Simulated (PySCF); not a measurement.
# RuH₆O₆−: ligand-field states, part 2 of 2

PySCF 2.14.0. Atoms count from 0. Earlier steps stand in the parts before.

## 5. Ligand-field states: state-averaged CASSCF (axial bond length × 1.05) in water

The job: settings as JSON, then the geometry in Å.

```
{"job": {"kind": "lf", "basis": {"metal": "x2c-TZVPall", "ligand": "x2c-SVPall"}, "nevpt": true, "solvent": "water", "reuse": true}, "charge": -1, "metal": "Ru", "open_shell": "d3"}
Ru     0.000000     0.000000     0.000000
O      0.000000     0.000000     1.989800
H      0.800000     0.000000     2.529800
O      0.000000     0.000000    -1.989800
H     -0.800000     0.000000    -2.529800
O      1.895000     0.000000     0.000000
H      2.435000     0.800000     0.000000
O     -1.895000     0.000000     0.000000
H     -2.435000    -0.800000     0.000000
O      0.000000     1.895000     0.000000
H      0.000000     2.435000     0.800000
O     -0.000000    -1.895000     0.000000
H     -0.000000    -2.435000    -0.800000
```

Method: state-averaged CASSCF of the metal d shell, SC-NEVPT2 on the averaged canonical orbitals, state-interaction spin-orbit coupling.

Log:

```text
basis functions 177, electrons 99, active (3e, 5o)
start from the orbitals of the previous structure
stage 1: DIIS on the effective Fock matrix, level shift 0.30
cycle   1  E = -4976.6871117814  dE = -4.977e+03  max|g| = 4.115e+00
cycle   2  E = -4980.3127793828  dE = -3.626e+00  max|g| = 4.020e-01
cycle   3  E = -4980.4244945157  dE = -1.117e-01  max|g| = 1.580e-01
cycle   4  E = -4980.4229156510  dE =  1.579e-03  max|g| = 2.023e-01
cycle   5  E = -4980.4491180922  dE = -2.620e-02  max|g| = 1.159e-01
cycle   6  E = -4980.4639401177  dE = -1.482e-02  max|g| = 3.353e-02
cycle   7  E = -4980.4665682712  dE = -2.628e-03  max|g| = 6.479e-03
cycle   8  E = -4980.4668355590  dE = -2.673e-04  max|g| = 5.052e-03
cycle   9  E = -4980.4669297630  dE = -9.420e-05  max|g| = 3.774e-03
cycle  10  E = -4980.4669664833  dE = -3.672e-05  max|g| = 2.657e-03
...
cycle  33  E = -4980.4669869385  dE =  1.723e-07  max|g| = 7.164e-04
cycle  34  E = -4980.4669866981  dE =  2.403e-07  max|g| = 7.544e-04
cycle  35  E = -4980.4669863898  dE =  3.083e-07  max|g| = 8.082e-04
cycle  36  E = -4980.4669858030  dE =  5.869e-07  max|g| = 9.685e-04
cycle  37  E = -4980.4669846047  dE =  1.198e-06  max|g| = 1.098e-03
stage 2: quasi-Newton rotations from the point of smallest gradient
cycle  39  E = -4980.4669876635  dE = -6.336e-07  max|g| = 2.491e-04
cycle  40  E = -4980.4669879577  dE = -2.942e-07  max|g| = 1.107e-04
cycle  41  E = -4980.4669879916  dE = -3.388e-08  max|g| = 1.055e-04
cycle  42  E = -4980.4669880206  dE = -2.902e-08  max|g| = 1.543e-05
cycle  43  E = -4980.4669880222  dE = -1.625e-09  max|g| = 6.475e-06
converged average energy = -4980.4669880222

 mult deg   label        CASSCF/cm-1   NEVPT2/cm-1
   4   1   4Ag                 0.0           0.0
   2   1   2Ag             13723.9       10779.8
   2   1   2Ag             14489.6       11076.1
   2   1   2Ag             12735.3       11196.1
   2   1   2Ag             13004.4       11481.1
   2   1   2Ag             14870.7       11667.9
   2   1   2Ag             22023.2       18059.2
   2   1   2Ag             22698.6       18969.0
   2   1   2Ag             23073.6       19549.4
   4   1   4Ag             35085.3       35680.5
   4   1   4Ag             36428.8       38401.1
   4   1   4Ag             41330.0       39787.6
   4   1   4Ag             39919.3       40538.4
   2   1   2Ag             46495.9       44879.6
   4   1   4Ag             47397.7       45002.9
   2   1   2Ag             47347.9       46578.4
   2   1   2Ag             48053.4       46583.3
   2   1   2Ag             47067.1       46896.6
   2   1   2Ag             49109.1       47315.3
   4   1   4Ag             49819.9       48276.8
   2   1   2Ag             51172.6       48891.6
   2   1   2Ag             51144.5       48961.0
   2   1   2Ag             49536.4       48984.2
   2   1   2Ag             55559.2       51353.2
   2   1   2Ag             53440.3       51666.0
   2   1   2Ag             53623.3       51857.1
   2   1   2Ag             56632.5       52868.5
   2   1   2Ag             60746.6       55779.4
   2   1   2Ag             58891.7       55973.5
   2   1   2Ag             63501.7       56856.2
   2   1   2Ag             62908.0       58453.7
   2   1   2Ag             69647.7       61117.2
   2   1   2Ag             76104.8       67622.7
   4   1   4Ag             75358.9       76615.8
   4   1   4Ag             77193.3       79189.6
   4   1   4Ag             78468.0       80201.2
   2   1   2Ag             83298.4       81797.5
   2   1   2Ag             84757.2       84154.3
   2   1   2Ag             87822.4       85875.0
   2   1   2Ag             86038.3       85962.2
   2   1   2Ag             90794.1       86755.1
   2   1   2Ag             87102.2       86824.8
   2   1   2Ag             89327.5       88179.5
   2   1   2Ag             92464.3       88983.6
   2   1   2Ag             93093.2       90001.2
   2   1   2Ag            104437.4       95361.3
   2   1   2Ag            108168.7       99044.8
   2   1   2Ag            113316.9      103420.6
   2   1   2Ag            124264.0      122380.5
   2   1   2Ag            130340.4      128546.0

spin-orbit levels / cm-1
      0.00  x2  4Ag 0.99
     19.35  x2  4Ag 0.99
  10574.52  x2  2Ag 0.68 2Ag 0.17 2Ag 0.07
  11100.46  x2  2Ag 0.60 2Ag 0.18 2Ag 0.17
  11234.45  x2  2Ag 0.70 2Ag 0.12 2Ag 0.07
  11472.59  x2  2Ag 0.85 2Ag 0.07
  11749.98  x2  2Ag 0.86 2Ag 0.05 2Ag 0.03
  18247.21  x2  2Ag 0.91 2Ag 0.03
  19179.47  x2  2Ag 0.89 2Ag 0.05 2Ag 0.05
  19816.02  x2  2Ag 0.91 2Ag 0.06
  35674.06  x2  4Ag 0.96
  35752.06  x2  4Ag 0.98
  38315.59  x2  4Ag 0.88 4Ag 0.08
  38531.17  x2  4Ag 0.95
  39942.03  x2  4Ag 0.95
  39995.19  x2  4Ag 0.87 4Ag 0.05 4Ag 0.05
  40598.70  x2  4Ag 0.95
  40691.27  x2  4Ag 0.93 4Ag 0.03
  44860.44  x2  2Ag 0.83 4Ag 0.12
  45046.85  x2  4Ag 0.87 2Ag 0.07
  45157.03  x2  4Ag 0.91 2Ag 0.06
  46300.25  x2  2Ag 0.32 2Ag 0.28 2Ag 0.26
  46815.33  x2  2Ag 0.48 2Ag 0.43
  47150.58  x2  2Ag 0.50 2Ag 0.18 2Ag 0.17
  47610.54  x2  2Ag 0.72 2Ag 0.16 4Ag 0.04
  48374.94  x2  4Ag 0.84 2Ag 0.04 2Ag 0.04
  48484.72  x2  4Ag 0.93
  48924.87  x2  2Ag 0.43 2Ag 0.36 2Ag 0.09
  49172.66  x2  2Ag 0.84 2Ag 0.08 2Ag 0.04
  49355.58  x2  2Ag 0.50 2Ag 0.43
```

It took 25 s on 1 thread of Intel Xeon Platinum 8375C at 2.90GHz, shared host; peak memory 0.59 GiB.

Warnings kept with the result: strongly covalent, metal-shell active space is small for this complex.

From this job:

```
             quantity      value
spin-orbit constant ζ  1022 cm⁻¹
```

Powder susceptibility:

```
T (K)  χT (cm³ K/mol)  μ(eff)
    2           1.177    3.07
   20           1.695    3.68
  100           1.790    3.78
  300           1.797    3.79
```

## 6. Ligand-field states: state-averaged CASSCF (axial bond length × 1.1) in water

The job, as its differences from that of step 5:

```diff
@@ -2,6 +2,6 @@
 Ru     0.000000     0.000000     0.000000
-O      0.000000     0.000000     1.989800
-H      0.800000     0.000000     2.529800
-O      0.000000     0.000000    -1.989800
-H     -0.800000     0.000000    -2.529800
+O      0.000000     0.000000     2.084500
+H      0.800000     0.000000     2.624500
+O      0.000000     0.000000    -2.084500
+H     -0.800000     0.000000    -2.624500
 O      1.895000     0.000000     0.000000
```

Level: state-averaged CASSCF of the metal d shell, SC-NEVPT2 on the averaged canonical orbitals, state-interaction spin-orbit coupling.

Log:

```text
basis functions 177, electrons 99, active (3e, 5o)
start from the orbitals of the previous structure
stage 1: DIIS on the effective Fock matrix, level shift 0.30
cycle   1  E = -4979.8272141156  dE = -4.980e+03  max|g| = 2.262e+00
cycle   2  E = -4980.4362815385  dE = -6.091e-01  max|g| = 1.609e-01
cycle   3  E = -4980.4592734106  dE = -2.299e-02  max|g| = 3.713e-02
cycle   4  E = -4980.4587989740  dE =  4.744e-04  max|g| = 5.417e-02
cycle   5  E = -4980.4611244327  dE = -2.325e-03  max|g| = 2.819e-02
cycle   6  E = -4980.4623538047  dE = -1.229e-03  max|g| = 4.092e-03
cycle   7  E = -4980.4623681690  dE = -1.436e-05  max|g| = 7.705e-03
cycle   8  E = -4980.4624153684  dE = -4.720e-05  max|g| = 4.755e-03
cycle   9  E = -4980.4624408800  dE = -2.551e-05  max|g| = 2.581e-03
cycle  10  E = -4980.4624483560  dE = -7.476e-06  max|g| = 1.473e-03
cycle  11  E = -4980.4624507105  dE = -2.354e-06  max|g| = 8.601e-04
cycle  12  E = -4980.4624517228  dE = -1.012e-06  max|g| = 7.350e-04
cycle  13  E = -4980.4624523345  dE = -6.117e-07  max|g| = 4.146e-04
cycle  14  E = -4980.4624524549  dE = -1.204e-07  max|g| = 3.183e-04
cycle  15  E = -4980.4624525689  dE = -1.140e-07  max|g| = 2.515e-04
cycle  16  E = -4980.4624525825  dE = -1.355e-08  max|g| = 2.904e-04
cycle  17  E = -4980.4624525818  dE =  6.994e-10  max|g| = 3.144e-04
cycle  18  E = -4980.4624525838  dE = -2.047e-09  max|g| = 3.328e-04
cycle  19  E = -4980.4624525734  dE =  1.048e-08  max|g| = 3.608e-04
cycle  20  E = -4980.4624525476  dE =  2.576e-08  max|g| = 4.108e-04
cycle  21  E = -4980.4624525011  dE =  4.655e-08  max|g| = 4.846e-04
cycle  22  E = -4980.4624524159  dE =  8.517e-08  max|g| = 5.790e-04
cycle  23  E = -4980.4624522394  dE =  1.765e-07  max|g| = 7.228e-04
cycle  24  E = -4980.4624519007  dE =  3.387e-07  max|g| = 9.319e-04
cycle  25  E = -4980.4624513146  dE =  5.862e-07  max|g| = 1.195e-03
cycle  26  E = -4980.4624504212  dE =  8.933e-07  max|g| = 1.523e-03
stage 2: quasi-Newton rotations from the point of smallest gradient
cycle  29  E = -4980.4624526579  dE = -8.894e-08  max|g| = 1.624e-04
cycle  30  E = -4980.4624527122  dE = -5.430e-08  max|g| = 4.884e-05
cycle  31  E = -4980.4624527248  dE = -1.257e-08  max|g| = 2.514e-05
cycle  32  E = -4980.4624527266  dE = -1.879e-09  max|g| = 7.775e-06
converged average energy = -4980.4624527266

 mult deg   label        CASSCF/cm-1   NEVPT2/cm-1
   4   1   4Ag                 0.0           0.0
   2   1   2Ag             14246.5        9516.7
   2   1   2Ag             12672.1        9796.2
   2   1   2Ag             12554.2       10476.6
   2   1   2Ag             14844.4       11553.8
   2   1   2Ag             13105.8       11592.5
   2   1   2Ag             22094.1       17823.5
   2   1   2Ag             23335.6       20577.8
   2   1   2Ag             23914.5       21228.6
   4   1   4Ag             30068.7       30248.6
   4   1   4Ag             34898.5       33884.1
   4   1   4Ag             32769.5       35561.7
   2   1   2Ag             41260.7       39226.8
   4   1   4Ag             40443.8       40861.8
   2   1   2Ag             43399.2       41287.8
   2   1   2Ag             43739.6       41667.0
   2   1   2Ag             43164.8       42516.2
   2   1   2Ag             42916.6       42541.2
   2   1   2Ag             47167.0       44468.7
   4   1   4Ag             47211.9       44577.8
   2   1   2Ag             47047.5       44814.6
   2   1   2Ag             45785.6       45921.8
   2   1   2Ag             52083.7       50073.2
   4   1   4Ag             51253.3       50563.1
   2   1   2Ag             53051.2       51050.1
   2   1   2Ag             53955.1       51379.1
   2   1   2Ag             56392.9       52422.0
   2   1   2Ag             61374.5       55015.1
   2   1   2Ag             60676.4       55076.9
   2   1   2Ag             60249.4       57949.7
   2   1   2Ag             64277.4       60472.9
   2   1   2Ag             67896.4       60620.3
   2   1   2Ag             77171.7       69372.9
   4   1   4Ag             70077.5       71031.2
   2   1   2Ag             74791.7       73392.6
   2   1   2Ag             78054.0       75577.7
   4   1   4Ag             73571.0       76042.2
   4   1   4Ag             74786.0       76966.2
   2   1   2Ag             80003.1       79075.9
   2   1   2Ag             81778.3       79442.2
   2   1   2Ag             84465.3       80930.9
   2   1   2Ag             85014.2       83647.4
   2   1   2Ag             83409.5       83858.1
   2   1   2Ag             88081.8       85221.7
   2   1   2Ag             89167.2       86421.8
   2   1   2Ag            101758.1       94006.0
   2   1   2Ag            107809.1      100057.5
   2   1   2Ag            114494.5      105079.5
   2   1   2Ag            115544.8      113571.7
   2   1   2Ag            126625.8      124938.7

spin-orbit levels / cm-1
      0.00  x2  4Ag 0.99
     21.00  x2  4Ag 0.99
   9282.75  x2  2Ag 0.65 2Ag 0.27 2Ag 0.05
   9899.00  x2  2Ag 0.65 2Ag 0.30 2Ag 0.03
  10558.43  x2  2Ag 0.89 2Ag 0.05 2Ag 0.03
  11520.26  x2  2Ag 0.64 2Ag 0.33
  11699.76  x2  2Ag 0.62 2Ag 0.33
  18005.10  x2  2Ag 0.96
  20683.34  x2  2Ag 0.87 2Ag 0.11
  21493.80  x2  2Ag 0.87 2Ag 0.11
  30275.42  x2  4Ag 0.97
  30354.09  x2  4Ag 0.98
  33822.02  x2  4Ag 0.89 4Ag 0.09
  34050.39  x2  4Ag 0.96
  35714.45  x2  4Ag 0.96
  35856.85  x2  4Ag 0.89 4Ag 0.09
  39281.04  x2  2Ag 0.94
  40792.83  x2  4Ag 0.86 2Ag 0.10
  40882.78  x2  4Ag 0.89 2Ag 0.06
  41270.27  x2  2Ag 0.42 2Ag 0.23 4Ag 0.15
  41792.78  x2  2Ag 0.48 2Ag 0.37 2Ag 0.05
  42734.03  x2  2Ag 0.40 2Ag 0.37 2Ag 0.18
  42952.34  x2  2Ag 0.46 2Ag 0.46 2Ag 0.05
  44615.67  x2  2Ag 0.86 4Ag 0.06 2Ag 0.05
  44677.04  x2  4Ag 0.93 2Ag 0.04
  44791.53  x2  4Ag 0.92
  45073.20  x2  2Ag 0.91 2Ag 0.06
  46113.81  x2  2Ag 0.97
  50103.95  x2  2Ag 0.78 4Ag 0.18
  50442.80  x2  4Ag 0.74 2Ag 0.20
```

It took 20 s on 1 thread of Intel Xeon Platinum 8375C at 2.90GHz, shared host; peak memory 0.59 GiB.

Warnings kept with the result: strongly covalent, metal-shell active space is small for this complex.

In short:

```
             quantity      value
spin-orbit constant ζ  1014 cm⁻¹
```

Powder susceptibility:

```
T (K)  χT (cm³ K/mol)  μ(eff)
    2           1.164    3.05
   20           1.675    3.66
  100           1.783    3.78
  300           1.792    3.79
```

## 7. Ligand-field states: state-averaged CASSCF (axial bond length × 1.2) in water

The job, as its differences from that of step 6:

```diff
@@ -2,6 +2,6 @@
 Ru     0.000000     0.000000     0.000000
-O      0.000000     0.000000     2.084500
-H      0.800000     0.000000     2.624500
-O      0.000000     0.000000    -2.084500
-H     -0.800000     0.000000    -2.624500
+O      0.000000     0.000000     2.274000
+H      0.800000     0.000000     2.814000
+O      0.000000     0.000000    -2.274000
+H     -0.800000     0.000000    -2.814000
 O      1.895000     0.000000     0.000000
```

Level: state-averaged CASSCF of the metal d shell, SC-NEVPT2 on the averaged canonical orbitals, state-interaction spin-orbit coupling.

Log:

```text
basis functions 177, electrons 99, active (3e, 5o)
start from the orbitals of the previous structure
stage 1: DIIS on the effective Fock matrix, level shift 0.30
cycle   1  E = -4979.2067712349  dE = -4.979e+03  max|g| = 2.815e+00
cycle   2  E = -4980.3730397082  dE = -1.166e+00  max|g| = 2.400e-01
cycle   3  E = -4980.4246974226  dE = -5.166e-02  max|g| = 6.996e-02
cycle   4  E = -4980.4210601887  dE =  3.637e-03  max|g| = 1.079e-01
cycle   5  E = -4980.4291337363  dE = -8.074e-03  max|g| = 5.919e-02
cycle   6  E = -4980.4335437500  dE = -4.410e-03  max|g| = 1.086e-02
cycle   7  E = -4980.4338506308  dE = -3.069e-04  max|g| = 1.018e-02
cycle   8  E = -4980.4339727097  dE = -1.221e-04  max|g| = 5.993e-03
cycle   9  E = -4980.4340197977  dE = -4.709e-05  max|g| = 2.357e-03
cycle  10  E = -4980.4340308250  dE = -1.103e-05  max|g| = 1.635e-03
cycle  11  E = -4980.4340365549  dE = -5.730e-06  max|g| = 9.098e-04
cycle  12  E = -4980.4340379502  dE = -1.395e-06  max|g| = 6.400e-04
cycle  13  E = -4980.4340383758  dE = -4.255e-07  max|g| = 7.430e-04
cycle  14  E = -4980.4340388216  dE = -4.458e-07  max|g| = 5.205e-04
cycle  15  E = -4980.4340389569  dE = -1.354e-07  max|g| = 4.818e-04
cycle  16  E = -4980.4340390223  dE = -6.539e-08  max|g| = 4.405e-04
cycle  17  E = -4980.4340389870  dE =  3.532e-08  max|g| = 4.955e-04
cycle  18  E = -4980.4340389207  dE =  6.631e-08  max|g| = 5.611e-04
cycle  19  E = -4980.4340388170  dE =  1.036e-07  max|g| = 6.430e-04
cycle  20  E = -4980.4340385992  dE =  2.178e-07  max|g| = 7.878e-04
cycle  21  E = -4980.4340382393  dE =  3.599e-07  max|g| = 9.809e-04
cycle  22  E = -4980.4340372584  dE =  9.809e-07  max|g| = 1.360e-03
cycle  23  E = -4980.4340349706  dE =  2.288e-06  max|g| = 1.971e-03
cycle  24  E = -4980.4340286441  dE =  6.326e-06  max|g| = 3.104e-03
cycle  25  E = -4980.4340122296  dE =  1.641e-05  max|g| = 4.986e-03
cycle  26  E = -4980.4339676932  dE =  4.454e-05  max|g| = 8.203e-03
stage 2: quasi-Newton rotations from the point of smallest gradient
cycle  28  E = -4980.4340392005  dE = -1.782e-07  max|g| = 1.373e-04
cycle  29  E = -4980.4340392699  dE = -6.941e-08  max|g| = 1.290e-04
cycle  30  E = -4980.4340392868  dE = -1.692e-08  max|g| = 6.712e-05
cycle  31  E = -4980.4340392940  dE = -7.156e-09  max|g| = 1.691e-05
cycle  32  E = -4980.4340392947  dE = -6.748e-10  max|g| = 5.338e-06
converged average energy = -4980.4340392947

 mult deg   label        CASSCF/cm-1   NEVPT2/cm-1
   4   1   4Ag                 0.0           0.0
   2   1   2Ag             13810.6        6312.2
   2   1   2Ag             11137.3        6480.5
   2   1   2Ag             12244.5       10739.0
   2   1   2Ag             14942.5       11443.0
   2   1   2Ag             13122.0       11486.7
   2   1   2Ag             21863.3       17179.7
   4   1   4Ag             21727.7       21390.6
   2   1   2Ag             24170.6       23053.5
   2   1   2Ag             24958.6       23810.0
   4   1   4Ag             25560.5       25329.6
   2   1   2Ag             32672.2       30194.6
   4   1   4Ag             26695.2       30802.7
   2   1   2Ag             34797.4       30853.9
   2   1   2Ag             34520.4       32541.4
   2   1   2Ag             35497.1       32947.6
   2   1   2Ag             38576.8       36105.5
   2   1   2Ag             36341.7       38217.9
   2   1   2Ag             40261.7       39130.6
   2   1   2Ag             39351.5       40262.8
   4   1   4Ag             40523.7       40786.1
   4   1   4Ag             46977.8       43756.2
   2   1   2Ag             49259.9       47088.1
   2   1   2Ag             56571.5       48341.6
   2   1   2Ag             52784.2       50578.5
   2   1   2Ag             53698.3       51422.2
   2   1   2Ag             56166.7       51438.4
   4   1   4Ag             52683.4       53610.3
   2   1   2Ag             61063.3       55776.6
   2   1   2Ag             60818.4       58889.7
   2   1   2Ag             63976.9       59481.0
   2   1   2Ag             61488.1       60119.7
   4   1   4Ag             61986.8       62188.1
   2   1   2Ag             65875.3       62977.7
   2   1   2Ag             68399.3       63071.0
   2   1   2Ag             67681.0       65658.1
   2   1   2Ag             72554.1       70542.2
   4   1   4Ag             67543.3       70632.8
   2   1   2Ag             75252.7       71032.8
   4   1   4Ag             68680.0       71515.0
   2   1   2Ag             78262.6       74160.3
   2   1   2Ag             78072.4       76490.6
   2   1   2Ag             76787.7       77221.6
   2   1   2Ag             81379.7       79544.9
   2   1   2Ag             82389.4       80044.9
   2   1   2Ag            100169.4       92995.2
   2   1   2Ag            101820.7       99307.5
   2   1   2Ag            108643.1      102321.0
   2   1   2Ag            115627.2      107176.0
   2   1   2Ag            120371.1      118426.6

spin-orbit levels / cm-1
      0.00  x2  4Ag 0.99
     28.84  x2  4Ag 0.99
   6018.88  x2  2Ag 0.58 2Ag 0.39
   6842.72  x2  2Ag 0.58 2Ag 0.40
  10745.55  x2  2Ag 0.96
  11420.20  x2  2Ag 0.59 2Ag 0.38
  11591.29  x2  2Ag 0.58 2Ag 0.39
  17348.68  x2  2Ag 0.97
  21469.12  x2  4Ag 0.96
  21504.57  x2  4Ag 0.97
  23090.39  x2  2Ag 0.85 2Ag 0.10
  24057.59  x2  2Ag 0.85 2Ag 0.10
  25439.38  x2  4Ag 0.95
  25587.99  x2  4Ag 0.95
  30027.57  x2  2Ag 0.76 4Ag 0.18
  30604.85  x2  2Ag 0.46 4Ag 0.43 2Ag 0.04
  31162.97  x2  4Ag 0.78 2Ag 0.15 2Ag 0.04
  31442.69  x2  4Ag 0.53 2Ag 0.42
  32795.72  x2  2Ag 0.81 2Ag 0.10 2Ag 0.04
  33196.12  x2  2Ag 0.86 2Ag 0.11
  36268.26  x2  2Ag 0.98
  38455.07  x2  2Ag 0.97
  39330.26  x2  2Ag 0.97
  40409.53  x2  2Ag 0.91 4Ag 0.08
  40827.76  x2  4Ag 0.90 2Ag 0.05
  40901.85  x2  4Ag 0.95 2Ag 0.03
  43852.01  x2  4Ag 0.97
  43994.89  x2  4Ag 0.95 4Ag 0.03
  47294.41  x2  2Ag 0.97
  48503.89  x2  2Ag 0.95
```

Wall time 19 s (1 thread of Intel Xeon Platinum 8375C at 2.90GHz, shared host); peak memory 0.58 GiB.

Warnings kept with the result: strongly covalent, metal-shell active space is small for this complex.

In short:

```
             quantity     value
spin-orbit constant ζ  997 cm⁻¹
```

Powder susceptibility:

```
T (K)  χT (cm³ K/mol)  μ(eff)
    2           1.120    2.99
   20           1.583    3.56
  100           1.756    3.75
  300           1.771    3.76
```

## 8. The runs side by side

From the NEVPT2 states (cm⁻¹; the spread is that of the fitted one-electron ligand-field levels):

```
step                   setting  ground state    next state  orbital spread  Racah B     ζ  μ(eff), 300 K
   2                  as given           4Ag  2Eg at 11290           39599      482  1028           3.80
   4  axial bond length × 0.95           4Ag  2Ag at 10126           46068      519  1030           3.80
   5  axial bond length × 1.05           4Ag  2Ag at 10780           41053      516  1022           3.79
   6   axial bond length × 1.1           4Ag   2Ag at 9517           42779      551  1014           3.79
   7   axial bond length × 1.2           4Ag   2Ag at 6312           45849      576   997           3.76
```

## 9. Results

What follows sums up all 2 parts.

| quantity | value |
| --- | --- |
| spin-orbit constant ζ (step 2, state-averaged CASSCF in water) | 1028 cm⁻¹ |
| ground multiplicity, μ(eff) at 300 K (step 2, 6 donors at 1.90 Å) | 4, 3.80 μB |
| ground multiplicity, μ(eff) at 300 K (step 4, 6 donors at 1.80 to 1.90 Å) | 4, 3.80 μB |
| ground multiplicity, μ(eff) at 300 K (step 5, 6 donors at 1.90 to 1.99 Å) | 4, 3.79 μB |
| ground multiplicity, μ(eff) at 300 K (step 6, 6 donors at 1.90 to 2.08 Å) | 4, 3.79 μB |
| ground multiplicity, μ(eff) at 300 K (step 7, 6 donors at 1.90 to 2.27 Å) | 4, 3.76 μB |

What this shows: In step 2, χT goes from 1.19 at 2 K to 1.80 cm³ K/mol at 300 K, as higher levels fill or mix in. Step 3 is set aside: its active space failed the test for the metal's shell. The spread of the ligand-field levels runs from 39599 cm⁻¹ (as given) to 46068 cm⁻¹ (axial bond length × 0.95); μ(eff) at 300 K: 3.76 to 3.80 μB. The bonding is strongly covalent, and an active space of the metal's shell alone is small for it, so these values are rough.
